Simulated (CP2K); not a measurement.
**C2H9NSi2 (SMILES CN1C[SiH2][SiH2]1) at PM3**

Aim: the energy difference between two shapes of C2H9NSi2 at PM3, from 2 runs. 

The results are computed with CP2K 2026.2.

6 further runs of the same task are left out: 3 that didn't finish, 3 set aside as unsound or not needed.

## (1) The structure to begin with

C2H9NSi2 has 14 atoms, charge 0, and is taken as a singlet. As SMILES, `CN1C[SiH2][SiH2]1`. The shape comes from a force field and isn't a relaxed structure.

Bond lengths: C1–N2 1.396 Å, N2–C3 1.482 Å, C3–Si4 2.034 Å, N2–Si5 1.708 Å, Si4–Si5 2.244 Å, C1–H6 1.123 Å, C1–H7 1.133 Å, C1–H8 1.067 Å, C3–H9 1.070 Å, C3–H10 1.075 Å, Si4–H11 1.532 Å, Si4–H12 1.435 Å, Si5–H13 1.497 Å, Si5–H14 1.530 Å. Some angles: C1–N2–C3 107.3°, C1–N2–Si5 126.4°, C3–N2–Si5 102.5°, N2–C3–Si4 94.0°, C3–Si4–Si5 71.0°, N2–Si5–Si4 81.0°, N2–C1–H6 116.0°, N2–C1–H7 110.9°, N2–C1–H8 114.3°, N2–C3–H9 115.6°.

## (2) The energy at PM3

Input file molecule.inp:

```
&GLOBAL
    PROJECT_NAME molecule
    RUN_TYPE ENERGY
    PRINT_LEVEL MEDIUM
&END GLOBAL

&FORCE_EVAL
    METHOD Quickstep
    &DFT
        &QS
            METHOD PM3
            EPS_DEFAULT 1.0E-10
            &SE
                &COULOMB
                    CUTOFF [angstrom] 50
                    RC_RANGE [angstrom] 0
                &END COULOMB
                &EXCHANGE
                    CUTOFF [angstrom] 50
                    RC_RANGE [angstrom] 0
                &END EXCHANGE
            &END SE
        &END QS
        &POISSON
            PERIODIC NONE
            POISSON_SOLVER ANALYTIC
        &END POISSON
        &SCF
            SCF_GUESS ATOMIC
            EPS_SCF 1.0E-06
            MAX_SCF 40
            &OT
                MINIMIZER DIIS
                PRECONDITIONER FULL_ALL
            &END OT
            &OUTER_SCF
                EPS_SCF 1.0E-06
                MAX_SCF 8
            &END OUTER_SCF
        &END SCF
        &PRINT
            &MOMENTS
                PERIODIC F
                REFERENCE COM
                MAX_MOMENT 1
            &END MOMENTS
            &MO_CUBES
                NLUMO 1
                NHOMO -1
                WRITE_CUBE F
            &END MO_CUBES
            &HIRSHFELD OFF
            &END HIRSHFELD
        &END PRINT
    &END DFT
    &SUBSYS
        &CELL
            ABC 21.3 20.2 20
            PERIODIC NONE
        &END CELL
        &COORD
            C     -1.628600     0.609500    -0.618800
            N     -0.633800     0.052200     0.186800
            C      0.141100    -0.887800    -0.657000
            Si     1.682400    -1.027800     0.662700
            Si     0.593800     0.902700     1.015300
            H     -1.272400     1.248600    -1.471100
            H     -2.276300     1.324700    -0.024100
            H     -2.299800    -0.102700    -1.043100
            H      0.547700    -0.475000    -1.556000
            H     -0.306200    -1.854300    -0.803200
            H      1.384400    -2.139500     1.673900
            H      2.984200    -1.021700     0.058700
            H      0.977900     2.089000     0.187200
            H      0.092700     1.252800     2.417600
        &END COORD
        &TOPOLOGY
            &CENTER_COORDINATES
            &END CENTER_COORDINATES
        &END TOPOLOGY
    &END SUBSYS
&END FORCE_EVAL
```

Launch:

```console
$ OMP_NUM_THREADS=1 cp2k.psmp molecule.inp > molecule.out
```

Output:

```text
CP2K| version string:                                       CP2K version 2026.2
 CP2K| Input file name                                              molecule.inp

 GLOBAL| Basis set file name                                           BASIS_SET
 GLOBAL| Potential file name                                           POTENTIAL
 GLOBAL| Coordinate file name                                      __STD_INPUT__
 GLOBAL| Method name                                                        CP2K
 GLOBAL| Project name                                                   molecule
 GLOBAL| Run type                                                         ENERGY
 GLOBAL| FFT library                                                       FFTW3
 GLOBAL| Diagonalization library                                       ScaLAPACK
 GLOBAL| Global print level                                               MEDIUM
 GLOBAL| Total number of message passing processes                             1
 GLOBAL| Number of threads for this process                                    1
 GLOBAL| CPU model name           Intel(R) Xeon(R) Platinum 8259CL CPU @ 2.50GHz

 CELL| Volume [angstrom^3]:                                          8605.200000
 CELL| Vector a [angstrom]:      21.300     0.000     0.000   |a| =    21.300000
 CELL| Vector b [angstrom]:       0.000    20.200     0.000   |b| =    20.200000
 CELL| Vector c [angstrom]:       0.000     0.000    20.000   |c| =    20.000000
 CELL| Angle (b,c), alpha [degree]:                                    90.000000
 CELL| Angle (a,c), beta  [degree]:                                    90.000000
 CELL| Angle (a,b), gamma [degree]:                                    90.000000
 CELL| Numerically orthorhombic:                                             YES
 CELL| Periodicity                                                          NONE

 GENERATE|  Preliminary Number of Bonds generated:                             0
 GENERATE|  Achieved consistency in connectivity generation.

                                   2008 - 2015

 SEMIEMPIRICAL|                             Coulomb Integral cutoff/taper values
 SEMIEMPIRICAL| Cutoff [a.u.]                                             94.486
 SEMIEMPIRICAL| Taper  [a.u.]                                             94.486
 SEMIEMPIRICAL| Range  [a.u.]                                              0.000

 SEMIEMPIRICAL|                            Exchange Integral cutoff/taper values
 SEMIEMPIRICAL| Cutoff [a.u.]                                             94.486
 SEMIEMPIRICAL| Taper  [a.u.]                                             94.486
 SEMIEMPIRICAL| Range  [a.u.]                                              0.000

 ATOMIC KIND INFORMATION

  1. Atomic kind: C                                     Number of atoms:       2

     Orbital Basis Set                                             Carbon_STO-6G

       Number of orbital shell sets:                                           2
       Number of orbital shells:                                               2
       Number of primitive Cartesian functions:                               12
       Number of Cartesian basis functions:                                    4
       Number of spherical basis functions:                                    4
       Norm type:                                                              2

     AE Potential information for                                         Carbon
       Gaussian exponent of the core charge distribution:               3.373250
       Electronic configuration (s p d ...):                       2   2   0   0

  2. Atomic kind: N                                     Number of atoms:       1

     Orbital Basis Set                                           Nitrogen_STO-6G

       Number of orbital shell sets:                                           2
       Number of orbital shells:                                               2
       Number of primitive Cartesian functions:                               12
       Number of Cartesian basis functions:                                    4
       Number of spherical basis functions:                                    4
       Norm type:                                                              2

     AE Potential information for                                       Nitrogen
       Gaussian exponent of the core charge distribution:               3.555556
       Electronic configuration (s p d ...):                       2   3   0   0

  3. Atomic kind: Si                                    Number of atoms:       2

     Orbital Basis Set                                            Silicon_STO-6G

       Number of orbital shell sets:                                           2
       Number of orbital shells:                                               2
       Number of primitive Cartesian functions:                               12
       Number of Cartesian basis functions:                                    4
       Number of spherical basis functions:                                    4
       Norm type:                                                              2

     AE Potential information for                                        Silicon
       Gaussian exponent of the core charge distribution:               1.623245
       Electronic configuration (s p d ...):                       2   2   0   0

  4. Atomic kind: H                                     Number of atoms:       9

     Orbital Basis Set                                           Hydrogen_STO-6G

       Number of orbital shell sets:                                           1
       Number of orbital shells:                                               1
       Number of primitive Cartesian functions:                                6
       Number of Cartesian basis functions:                                    1
       Number of spherical basis functions:                                    1
       Norm type:                                                              2

     AE Potential information for                                       Hydrogen
       Gaussian exponent of the core charge distribution:              12.500000
       Electronic configuration (s p d ...):                       1   0   0   0

 MOLECULE KIND INFORMATION

 All atoms are their own molecule, skipping detailed information

 TOTAL NUMBERS AND MAXIMUM NUMBERS

  Total number of            - Atomic kinds:                                   4
                             - Atoms:                                         14
                             - Shell sets:                                    19
                             - Shells:                                        19
                             - Primitive Cartesian functions:                114
                             - Cartesian basis functions:                     29
                             - Spherical basis functions:                     29

  Maximum angular momentum of the orbital basis functions:                     1

 MODULE QUICKSTEP: ATOMIC COORDINATES IN ANGSTROM

   Atom Kind Element         X             Y             Z       Z(eff)     Mass
      1    1 C     6      8.679200     10.734750      8.950400   4.0000  12.0107
      2    2 N     7      9.674000     10.177450      9.756000   5.0000  14.0067
      3    1 C     6     10.448900      9.237450      8.912200   4.0000  12.0107
      4    3 Si   14     11.990200      9.097450     10.231900   4.0000  28.0855
      5    3 Si   14     10.901600     11.027950     10.584500   4.0000  28.0855
      6    4 H     1      9.035400     11.373850      8.098100   1.0000   1.0079
[... 6 lines of this table left out ...]
     13    4 H     1     11.285700     12.214250      9.756400   1.0000   1.0079
     14    4 H     1     10.400500     11.378050     11.986800   1.0000   1.0079

 SCF PARAMETERS         Density guess:                                    ATOMIC
                        --------------------------------------------------------
                        max_scf:                                              40
                        max_scf_history:                                       0
                        max_diis:                                              4
                        --------------------------------------------------------
                        eps_scf:                                        1.00E-06
                        eps_scf_history:                                0.00E+00
                        eps_diis:                                       0.00E+00
                        eps_eigval:                                     1.00E-05
                        --------------------------------------------------------
                        level_shift [a.u.]:                             0.000000
                        --------------------------------------------------------
                        Outer loop SCF in use
                        No variables optimised in outer loop
                        eps_scf                                         1.00E-06
                        max_scf                                                8
                        No outer loop optimization
                        step_size                                       5.00E-01

 PW_GRID| Information for grid number                                          1
 PW_GRID| Cutoff [a.u.]                                                      1.0
 PW_GRID| spherical cutoff:                                                   NO
 PW_GRID|   Bounds   1            -10       9                Points:          20
 PW_GRID|   Bounds   2             -9       8                Points:          18
 PW_GRID|   Bounds   3             -9       8                Points:          18
 PW_GRID| Volume element (a.u.^3)   8.962         Volume (a.u.^3)     58070.7688
 PW_GRID| Grid span                                                    FULLSPACE

 POISSON| Solver                                                        ANALYTIC
 POISSON| Periodicity                                                       NONE

 Extrapolation method: initial_guess

 Number of electrons:                                                         30
 Number of occupied orbitals:                                                 15
 Number of molecular orbitals:                                                15

 Number of orbital functions:                                                 29
 Number of independent orbital functions:                                     29

 SCF WAVEFUNCTION OPTIMIZATION

  ----------------------------------- OT ---------------------------------------
  Minimizer      : DIIS                : direct inversion
                                         in the iterative subspace
                                         using   7 DIIS vectors
                                         safer DIIS on
  Preconditioner : FULL_ALL            : diagonalization, state selective
  Precond_solver : DEFAULT
  stepsize       :    0.15000000                  energy_gap     :    0.08000000
  eps_taylor     :   0.10000E-15                  max_taylor     :             4
  ----------------------------------- OT ---------------------------------------

  Step     Update method      Time    Convergence         Total energy    Change
  ------------------------------------------------------------------------------
     1 OT DIIS     0.15E+00    0.0     0.30431155       -19.4525067677 -1.95E+01
     2 OT DIIS     0.15E+00    0.0     0.30139597       -21.3291430389 -1.88E+00
     3 OT DIIS     0.15E+00    0.0     0.21237357       -23.4309383301 -2.10E+00
     4 OT DIIS     0.15E+00    0.0     0.12283278       -24.1138536634 -6.83E-01
     5 OT DIIS     0.15E+00    0.0     0.11115290       -24.4435413828 -3.30E-01
     6 OT DIIS     0.15E+00    0.0     0.06980120       -24.6362916023 -1.93E-01
[... 32 lines of this table left out ...]
    39 OT DIIS     0.15E+00    0.0     0.00141485       -25.0549600763 -6.70E-05
    40 OT DIIS     0.15E+00    0.0     0.00103712       -25.0549837232 -2.36E-05

  Leaving inner SCF loop after reaching    40 steps.

  Core-core repulsion energy [eV]:                           2063.06859882209301
  Core Hamiltonian energy [eV]:                             -1000.02772476904045
  Two-electron integral energy [eV]:                        -3489.64330732992494
  Electronic energy [eV]:                                   -2744.84937843400257

  Total energy [eV]:                                         -681.78077961190991

  Atomic reference energy [eV]:                               682.76572945636133
  Heat of formation [kcal/mol]:                                22.71348479957677

  outer SCF iter =    1 RMS gradient =   0.10E-02 energy =        -25.0549837232

  ----------------------------------- OT ---------------------------------------
  Minimizer      : DIIS                : direct inversion
                                         in the iterative subspace
                                         using   7 DIIS vectors
                                         safer DIIS on
  Preconditioner : FULL_ALL            : diagonalization, state selective
  Precond_solver : DEFAULT
  stepsize       :    0.15000000                  energy_gap     :    0.08000000
  eps_taylor     :   0.10000E-15                  max_taylor     :             4
  ----------------------------------- OT ---------------------------------------

  Step     Update method      Time    Convergence         Total energy    Change
  ------------------------------------------------------------------------------
     1 OT DIIS     0.15E+00    0.0     0.00188197       -25.0550521666 -6.84E-05
     2 OT DIIS     0.15E+00    0.0     0.00108993       -25.0552342701 -1.82E-04
     3 OT DIIS     0.15E+00    0.0     0.00017172       -25.0553283490 -9.41E-05
     4 OT DIIS     0.15E+00    0.0     0.00003480       -25.0553311966 -2.85E-06
     5 OT DIIS     0.15E+00    0.0     0.00001011       -25.0553313187 -1.22E-07
     6 OT DIIS     0.15E+00    0.0     0.00000586       -25.0553313283 -9.54E-09
     7 OT DIIS     0.15E+00    0.0     0.00000192       -25.0553313327 -4.46E-09
     8 OT DIIS     0.15E+00    0.0     0.00000052       -25.0553313332 -4.85E-10

  *** SCF run converged in     8 steps ***

  Core-core repulsion energy [eV]:                           2063.06859882209301
  Core Hamiltonian energy [eV]:                             -1000.14292149345124
  Two-electron integral energy [eV]:                        -3489.43183177997889
  Electronic energy [eV]:                                   -2744.85883738344046

  Total energy [eV]:                                         -681.79023856134768

  Atomic reference energy [eV]:                               682.76572945636133
  Heat of formation [kcal/mol]:                                22.49535622634513

  outer SCF iter =    2 RMS gradient =   0.52E-06 energy =        -25.0553313332
  outer SCF loop converged in   2 iterations or   48 steps

 POPULATION ANALYSIS

  # Atom   Element   Kind        Atomic population                    Net charge
       1      C         1                 4.069831                     -0.069831
       3      C         1                 4.192107                     -0.192107
       2      N         2                 5.171379                     -0.171379
       4      Si        3                 3.718312                      0.281688
       5      Si        3                 3.648686                      0.351314
       6      H         4                 0.993186                      0.006814
[... 6 lines of this table left out ...]
      13      H         4                 1.130425                     -0.130425
      14      H         4                 1.095216                     -0.095216
 # Total charge                          30.000000                      0.000000

 SE_DIPOLE| Dipole type                                             non-periodic
 SE_DIPOLE| Moment [a.u.]          -0.25768039      -0.05910891       0.26810201
 SE_DIPOLE| Moment [Debye]         -0.65495817      -0.15023986       0.68144728
 SE_DIPOLE| Derivative [a.u.]       0.00000000       0.00000000       0.00000000

 *** WARNING in qs_scf_post_se.F:140 :: Printing of MO cube files not ***
 *** implemented for Semi-Empirical method.                           ***

 ENERGY| Total FORCE_EVAL ( QS ) energy [hartree]            -25.055331333216174

 MEMORY| Estimated peak process memory [MiB]                                 184

 -------------------------------------------------------------------------------
 ----                             MULTIGRID INFO                            ----
 -------------------------------------------------------------------------------
 total grid count     :          1806              cutoff [a.u.]            1.00

 -------------------------------------------------------------------------------
 -                                                                             -
 -                                T I M I N G                                  -
 -                                                                             -
 -------------------------------------------------------------------------------
 SUBROUTINE                       CALLS  ASD         SELF TIME        TOTAL TIME
                                MAXIMUM       AVERAGE  MAXIMUM  AVERAGE  MAXIMUM
 CP2K                                 1  1.0    0.008    0.008    1.099    1.099
 qs_energies                          1  2.0    0.000    0.000    1.079    1.079
 scf_env_do_scf                       1  3.0    0.000    0.000    1.071    1.071
 scf_env_do_scf_inner_loop           48  4.0    0.004    0.004    1.044    1.044
 qs_scf_new_mos                      48  5.0    0.000    0.000    0.938    0.938
 qs_scf_loop_do_ot                   48  6.0    0.000    0.000    0.937    0.937
 ot_scf_mini                         48  7.0    0.001    0.001    0.894    0.894
 dbcsr_multiply_generic            1069 10.3    0.045    0.045    0.800    0.800
 ot_mini                             48  8.0    0.000    0.000    0.590    0.590
 qs_ot_get_derivative                48  9.0    0.001    0.001    0.461    0.461
 make_m2s                          2138 11.3    0.025    0.025    0.381    0.381
 qs_ot_get_derivative_diag           39 10.0    0.001    0.001    0.296    0.296
 make_images                       2138 12.3    0.050    0.050    0.238    0.238
 qs_ot_get_p                         50  7.9    0.000    0.000    0.235    0.235
 multiply_cannon                   1069 11.3    0.099    0.099    0.195    0.195
 -------------------------------------------------------------------------------

 -------------------------------------------------------------------------------
```

Run time: 2.4 s. Hardware: 1 thread of Intel Xeon Platinum 8259CL at 2.50GHz (Skylake/Cascade Lake), shared host; peak memory 0.18 GiB.

(Continued in part 2 of 2.)
